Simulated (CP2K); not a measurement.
# SiH3Se (SMILES [SiH2][SeH]), step by step

Wanted: a structure relaxation (doublet SiH3Se, GFN2-xTB), then energy and gradient (quartet SiH3Se, GFN2-xTB), then a geometry optimisation (quartet SiH3Se, GFN2-xTB), then energy and forces (doublet SiH3Se, GFN2-xTB) of H3SeSi. 

The calculation is run with CP2K 2026.2.

### Step 1. The system as given

SiH3Se: 5 atoms, total charge 0, spin state doublet. SMILES: `[SiH2][SeH]`. The coordinates come from a PBE0-D4/def2-TZVP relaxation. This is one conformer, not always the lowest. The run starts from this shape.

Bond lengths: Si1–Se2 2.272 Å, Si1–H3 1.492 Å, Si1–H4 1.489 Å, Se2–H5 1.469 Å. Angles: Si1–Se2–H5 93.1°, Se2–Si1–H3 111.1°, Se2–Si1–H4 104.9°, H3–Si1–H4 110.2°.

### Step 2. A geometry optimisation at GFN2-xTB (run 1)

File mol.inp:

```
&FORCE_EVAL
  METHOD QUICKSTEP
  &DFT
    CHARGE 0
    MULTIPLICITY 2
    UNRESTRICTED_KOHN_SHAM T
    &QS
      METHOD XTB
      EPS_DEFAULT 1.0E-10
      &XTB
        GFN_TYPE TBLITE
        &TBLITE
          METHOD GFN2
        &END TBLITE
        CHECK_ATOMIC_CHARGES F
      &END XTB
    &END QS
    &POISSON
      PERIODIC NONE
      POISSON_SOLVER ANALYTIC
    &END POISSON
    &SCF
      SCF_GUESS ATOMIC
      EPS_SCF 1.0E-06
      MAX_SCF 150
      ADDED_MOS 2
      &DIAGONALIZATION
        ALGORITHM STANDARD
      &END DIAGONALIZATION
      &MIXING
        METHOD DIRECT_P_MIXING
        ALPHA 0.4
      &END MIXING
      &SMEAR ON
        METHOD FERMI_DIRAC
        ELECTRONIC_TEMPERATURE [K] 300
      &END SMEAR
    &END SCF
    &PRINT
      &MOMENTS
        PERIODIC F
        REFERENCE COM
        MAX_MOMENT 1
      &END MOMENTS
      &MULLIKEN OFF
      &END MULLIKEN
      &HIRSHFELD OFF
      &END HIRSHFELD
    &END PRINT
  &END DFT
  &SUBSYS
    &CELL
      ABC [angstrom] 12.1 13.7 11.7
      PERIODIC NONE
    &END CELL
    &COORD
      SCALED T
      Si   0.52683884   0.43520073   0.52430769
      Se   0.58598760   0.57930292   0.45014530
      H    0.41401240   0.44509854   0.57437607
      H    0.52463223   0.36661679   0.42562393
      H    0.56169008   0.63338321   0.55560684
    &END COORD
  &END SUBSYS
&END FORCE_EVAL

&MOTION
  &GEO_OPT
    OPTIMIZER BFGS
    MAX_ITER 100
    MAX_FORCE 4.5E-04
    RMS_FORCE 3.0E-04
  &END GEO_OPT
  &PRINT
    &TRAJECTORY
      &EACH
        GEO_OPT 1
      &END EACH
    &END TRAJECTORY
    &FORCES ON
      &EACH
        GEO_OPT 1
      &END EACH
    &END FORCES
    &RESTART OFF
    &END RESTART
    &RESTART_HISTORY OFF
    &END RESTART_HISTORY
  &END PRINT
&END MOTION

&GLOBAL
  PROJECT_NAME mol
  RUN_TYPE GEO_OPT
  PRINT_LEVEL LOW
&END GLOBAL
```

Command:

```sh
$ OMP_NUM_THREADS=1 cp2k.psmp -i mol.inp > mol.out 2>&1
```

What it wrote:

```text
CP2K| version string:                                       CP2K version 2026.2
 CP2K| Input file name                                                   mol.inp

 GLOBAL| Basis set file name                                           BASIS_SET
 GLOBAL| Potential file name                                           POTENTIAL
 GLOBAL| Coordinate file name                                      __STD_INPUT__
 GLOBAL| Method name                                                        CP2K
 GLOBAL| Project name                                                        mol
 GLOBAL| Run type                                                        GEO_OPT
 GLOBAL| FFT library                                                       FFTW3
 GLOBAL| Diagonalization library                                       ScaLAPACK
 GLOBAL| Global print level                                                  LOW
 GLOBAL| Total number of message passing processes                             1
 GLOBAL| Number of threads for this process                                    1
 GLOBAL| CPU model name           Intel(R) Xeon(R) Platinum 8259CL CPU @ 2.50GHz

 GENERATE|  Preliminary Number of Bonds generated:                             0
 GENERATE|  Achieved consistency in connectivity generation.

                  #####   #####        #     #   #     #       #
                 #     # #     #      #    ##### #     #   # #####  ####
                 #     # #           #       #   ###   #       #   #    #
                 #     #  #####     #        #   #  #  #   #   #   ######
                 #   # #       #   #         #   #   # #   #   #   #
                 #    #  #     #  #          #   #  #  # # #   #    #   #
                  #### #  #####  #           #   ###   ##  #   #     ###

                                   GFN2-xTB
                                 Version 0.0

 TOTAL NUMBERS AND MAXIMUM NUMBERS

  Total number of            - Atomic kinds:                                   3
                             - Atoms:                                          5
                             - Shell sets:                                     9
                             - Shells:                                         9
                             - Primitive Cartesian functions:                 31
                             - Cartesian basis functions:                     23
                             - Spherical basis functions:                     21

  Maximum angular momentum of the orbital basis functions:                     2

 SCF PARAMETERS         Density guess:                                    ATOMIC
                        --------------------------------------------------------
                        max_scf:                                             150
                        max_scf_history:                                       0
                        max_diis:                                              4
                        --------------------------------------------------------
                        eps_scf:                                        1.00E-06
                        eps_scf_history:                                0.00E+00
                        eps_diis:                                       1.00E-01
                        eps_eigval:                                     1.00E-05
                        --------------------------------------------------------
                        level_shift [a.u.]:                             0.000000
                        added MOs                                        14    2
                        --------------------------------------------------------
                        Mixing method:                           DIRECT_P_MIXING
                        --------------------------------------------------------
                        Smear method:                                FERMI_DIRAC
                        Electronic temperature [K]:                        300.0
                        Electronic temperature [a.u.]:                  9.50E-04
                        Accuracy threshold:                             1.00E-10
                        --------------------------------------------------------
                        No outer SCF

 BFGS| Use rational function optimization for step estimation:                NO
 BFGS| Use model Hessian for initial guess:                                  YES
 BFGS| Restart Hessian:                                                       NO
 BFGS| Trust radius:                                                       0.472

 *******************************************************************************
 ***                     STARTING GEOMETRY OPTIMIZATION                      ***
 ***                                   BFGS                                  ***
 *******************************************************************************

 Extrapolation method: initial_guess

 Spin 1

 Number of electrons:                                                          7
 Number of occupied orbitals:                                                  7
 Number of molecular orbitals:                                                21

 Spin 2

 Number of electrons:                                                          6
 Number of occupied orbitals:                                                  6
 Number of molecular orbitals:                                                 8

 Number of orbital functions:                                                 21
 Number of independent orbital functions:                                     21

 SCF WAVEFUNCTION OPTIMIZATION

[... 34 lines left out ...]
 TB_DIPOLE| Ref. Point [Bohr]      12.99996361      13.97636673      10.41255380
[... 66 lines left out ...]
 TB_DIPOLE| Moment [a.u.]          -0.36083769      -0.86061383       0.87732512
[... 77 lines left out ...]
  Non-self consistent dispersion energy:                        0.00000014849582
[... 41 lines left out ...]
 OPT| RMS gradient is converged                                               NO
[... 71 lines left out ...]
 OPT| Convergence limit for maximum step size                       0.0030000000
[... 64 lines left out ...]
  Total energy (extrapolated to T->0):                         -6.40439611691981
[... 78 lines left out ...]
  Repulsive potential energy:                                   0.03017314875283
[... 39 lines left out ...]
 OPT| Convergence limit for maximum gradient                        0.0004500000
[... 62 lines left out ...]
 TB_DIPOLE| Moment [Debye]         -0.62845482      -2.31140888       2.35663701
[... 77 lines left out ...]
  Electronic entropic energy:                                  -0.00000073152455
[... 66 lines left out ...]
  Step     Update method      Time    Convergence         Total energy    Change
[... 49 lines left out ...]
 OPT| Maximum step size is converged                                          NO
[... 64 lines left out ...]
 TB_DIPOLE| Dipole type                                             non-periodic
[... 78 lines left out ...]
  Electrostatic energy:                                         0.01496435378694
[... 39 lines left out ...]
 OPT| Maximum gradient is converged                                           NO
[... 60 lines left out ...]
 TB_DIPOLE| Derivative [a.u.]       0.00000000       0.00000000       0.00000000
[... 77 lines left out ...]
  Fermi energy:                                                -0.31876257516505
[... 78 lines left out ...]
  *** SCF run converged in    10 steps ***
[... 38 lines left out ...]
 OPT| Convergence limit for RMS step size                           0.0015000000
[... 61 lines left out ...]
 TB_DIPOLE| Ref. Point [Bohr]      12.54624361      14.13227712      10.39682512
[... 77 lines left out ...]
  Self-consistent dispersion energy:                           -0.00248378416726
[... 41 lines left out ...]
 OPT| Convergence limit for RMS gradient                            0.0003000000
[... 65 lines left out ...]
 OPT| Total energy [hartree]                                       -6.4049795067
[... 71 lines left out ...]
  Total energy:                                                -6.40498505314850
[... 78 lines left out ...]
  Core Hamiltonian energy:                                     -6.44280458022175
[... 37 lines left out ...]
 OPT| RMS step size is converged                                              NO
[... 63 lines left out ...]
 TB_DIPOLE| Moment [a.u.]          -0.04272512      -0.91437012       0.91482747
[... 77 lines left out ...]
  Non-self consistent dispersion energy:                        0.00000019057115
[... 41 lines left out ...]
 OPT| RMS gradient is converged                                              YES
[... 72 lines left out ...]
 OPT| Convergence limit for maximum step size                       0.0030000000
[... 61 lines left out ...]
  Total energy (extrapolated to T->0):                         -6.40499903203497
[... 75 lines left out ...]
  Repulsive potential energy:                                   0.03126122199963
[... 39 lines left out ...]
 OPT| Convergence limit for maximum gradient                        0.0004500000
[... 58 lines left out ...]
 TB_DIPOLE| Moment [Debye]         -0.03640059      -2.33977690       2.29579675
[... 76 lines left out ...]
  Electronic entropic energy:                                  -0.00000039004303
[... 66 lines left out ...]
  Step     Update method      Time    Convergence         Total energy    Change
[... 45 lines left out ...]
 OPT| Maximum step size is converged                                          NO
[... 62 lines left out ...]
 TB_DIPOLE| Dipole type                                             non-periodic
[... 74 lines left out ...]
  Electrostatic energy:                                         0.01505785997761
[... 39 lines left out ...]
 OPT| Maximum gradient is converged                                          YES
[... 58 lines left out ...]
 TB_DIPOLE| Derivative [a.u.]       0.00000000       0.00000000       0.00000000
[... 73 lines left out ...]
  Fermi energy:                                                -0.31946049806284
[... 1 line left out ...]
  Total energy:                                                -6.40500035680528
  Total energy (extrapolated to T->0):                         -6.40500016670000

 TB_DIPOLE| Dipole type                                             non-periodic
 TB_DIPOLE| Ref. Point [Bohr]      12.35269839      14.22156865      10.44169521
 TB_DIPOLE| Moment [a.u.]           0.00255141      -0.92654300       0.89761145
 TB_DIPOLE| Moment [Debye]          0.00648503      -2.35503719       2.28150052
 TB_DIPOLE| Derivative [a.u.]       0.00000000       0.00000000       0.00000000

 ENERGY| Total FORCE_EVAL ( QS ) energy [hartree]             -6.405000356805281

 OPT| **************************************************************************
 OPT| Step number                                                             30
 OPT| Optimization method                                                   BFGS
 OPT| Total energy [hartree]                                       -6.4050003568
 OPT| Effective energy change [hartree]                            -0.0000000037
 OPT| Predicted energy change [hartree]                            -0.0000000034
 OPT| Scaling factor                                                0.0000000000
 OPT| Step size                                                     0.0003100175
 OPT| Trust radius                                                  0.4724315332
 OPT| Decrease in energy                                                     YES
 OPT| Used time [s]                                                        0.045
 OPT|
 OPT| Maximum step size                                             0.0003100175
 OPT| Convergence limit for maximum step size                       0.0030000000
 OPT| Maximum step size is converged                                         YES
 OPT|
 OPT| RMS step size                                                 0.0001371331
 OPT| Convergence limit for RMS step size                           0.0015000000
 OPT| RMS step size is converged                                             YES
 OPT|
 OPT| Maximum gradient                                              0.0000059743
 OPT| Convergence limit for maximum gradient                        0.0004500000
 OPT| Maximum gradient is converged                                          YES
 OPT|
 OPT| RMS gradient                                                  0.0000024694
 OPT| Convergence limit for RMS gradient                            0.0003000000
 OPT| RMS gradient is converged                                              YES
 OPT| **************************************************************************
 OPT| Estimated peak process memory after this step [MiB]                    189

 *******************************************************************************
 ***                    GEOMETRY OPTIMIZATION COMPLETED                      ***
 *******************************************************************************

 write_final_structure: Optimization converged, writing XYZ file gladly:
  mol-FINAL-1_30.xyz

 write_final_structure: Optimization converged, writing CIF file gladly:
  mol-FINAL-1_30.cif

 write_final_structure: Done!

                    Reevaluating energy at the minimum

 Extrapolation method: ASPC

 Spin 1

 Number of electrons:                                                          7
 Number of occupied orbitals:                                                  7
 Number of molecular orbitals:                                                21

 Spin 2

 Number of electrons:                                                          6
 Number of occupied orbitals:                                                  7
 Number of molecular orbitals:                                                 8

 Number of orbital functions:                                                 21
 Number of independent orbital functions:                                     21

 SCF WAVEFUNCTION OPTIMIZATION

  Step     Update method      Time    Convergence         Total energy    Change
  ------------------------------------------------------------------------------
     1 TBLite/Diag 0.40E+00    0.0     0.00123332        -6.4050003568 -6.41E+00
     2 TBLite/Diag 0.40E+00    0.0     0.00000011        -6.4050003568 -2.75E-14

  *** SCF run converged in     2 steps ***

  Core Hamiltonian energy:                                     -6.44280328976607
  Repulsive potential energy:                                   0.03130852108425
  Electrostatic energy:                                         0.01505773712886
  Self-consistent dispersion energy:                           -0.00247841422178
  Non-self consistent dispersion energy:                        0.00000019243887
  Correction for halogen bonding:                               0.00000000000000
  Electronic entropic energy:                                  -0.00000038020848
  Fermi energy:                                                -0.31946046094282

  Total energy:                                                -6.40500035680538
  Total energy (extrapolated to T->0):                         -6.40500016670114

 TB_DIPOLE| Dipole type                                             non-periodic
 TB_DIPOLE| Ref. Point [Bohr]      12.35269839      14.22156865      10.44169521
 TB_DIPOLE| Moment [a.u.]           0.00255222      -0.92654060       0.89761087
 TB_DIPOLE| Moment [Debye]          0.00648710      -2.35503106       2.28149904
 TB_DIPOLE| Derivative [a.u.]       0.00000000       0.00000000       0.00000000

 ENERGY| Total FORCE_EVAL ( QS ) energy [hartree]             -6.405000356805379

 MEMORY| Estimated peak process memory [MiB]                                 189

 -------------------------------------------------------------------------------
 -                                                                             -
 -                                T I M I N G                                  -
 -                                                                             -
 -------------------------------------------------------------------------------
 SUBROUTINE                       CALLS  ASD         SELF TIME        TOTAL TIME
                                MAXIMUM       AVERAGE  MAXIMUM  AVERAGE  MAXIMUM
 CP2K                                 1  1.0    0.006    0.006    2.151    2.151
 cp_geo_opt                           1  2.0    0.000    0.000    2.135    2.135
 geoopt_bfgs                          1  3.0    0.007    0.007    2.135    2.135
 cp_eval_at                          32  4.0    0.006    0.006    2.103    2.103
 qs_forces                           31  5.0    0.003    0.003    2.074    2.074
 qs_energies                         32  6.0    0.002    0.002    2.001    2.001
 scf_env_do_scf                      32  7.0    0.001    0.001    1.491    1.491
 scf_env_do_scf_inner_loop          280  8.0    0.095    0.095    1.488    1.488
 qs_scf_new_mos                     280  9.0    0.007    0.007    1.191    1.191
 cp_dbcsr_plus_fm_fm_t              686 10.8    0.011    0.011    0.734    0.734
 calculate_dm_sparse                624 10.0    0.005    0.005    0.680    0.680
 dbcsr_multiply_generic             976 12.0    0.041    0.041    0.667    0.667
 init_scf_run                        32  7.0    0.001    0.001    0.384    0.384
 scf_env_initial_rho_setup           32  8.0    0.001    0.001    0.371    0.371
 wfi_extrapolate                     32  9.0    0.004    0.004    0.367    0.367
 -------------------------------------------------------------------------------

 -------------------------------------------------------------------------------
```

Run time: 3.6 s. Hardware: 1 thread of Intel Xeon Platinum 8259CL at 2.50GHz (Skylake/Cascade Lake), shared host; peak memory 0.19 GiB.

The path in brief:

```
step  energy from the first frame kept (eV)  largest force (eV/Å)
   1                                 0.0000                0.2702
   3                                -0.0057                0.0392
   5                                -0.0107                0.1760
   7                                -0.0153                0.0899
   9                                -0.0201                0.0911
  11                                -0.0221                0.0444
  13                                -0.0238                0.0682
  15                                -0.0241                0.0249
  17                                -0.0246                0.0270
  19                                -0.0249                0.0104
  21                                -0.0250                0.0136
  23                                -0.0250                0.0085
  25                                -0.0250                0.0039
  27                                -0.0250                0.0035
  29                                -0.0250                0.0009
  31                                -0.0250                0.0003
```

After the run. Bond lengths: Si1–Se2 2.276 Å, Si1–H3 1.458 Å, Si1–H4 1.457 Å, Se2–H5 1.443 Å. Angles: Si1–Se2–H5 96.0°, Se2–Si1–H3 110.9°, Se2–Si1–H4 108.7°, H3–Si1–H4 113.0°.

(Continued in part 2 of 2.)
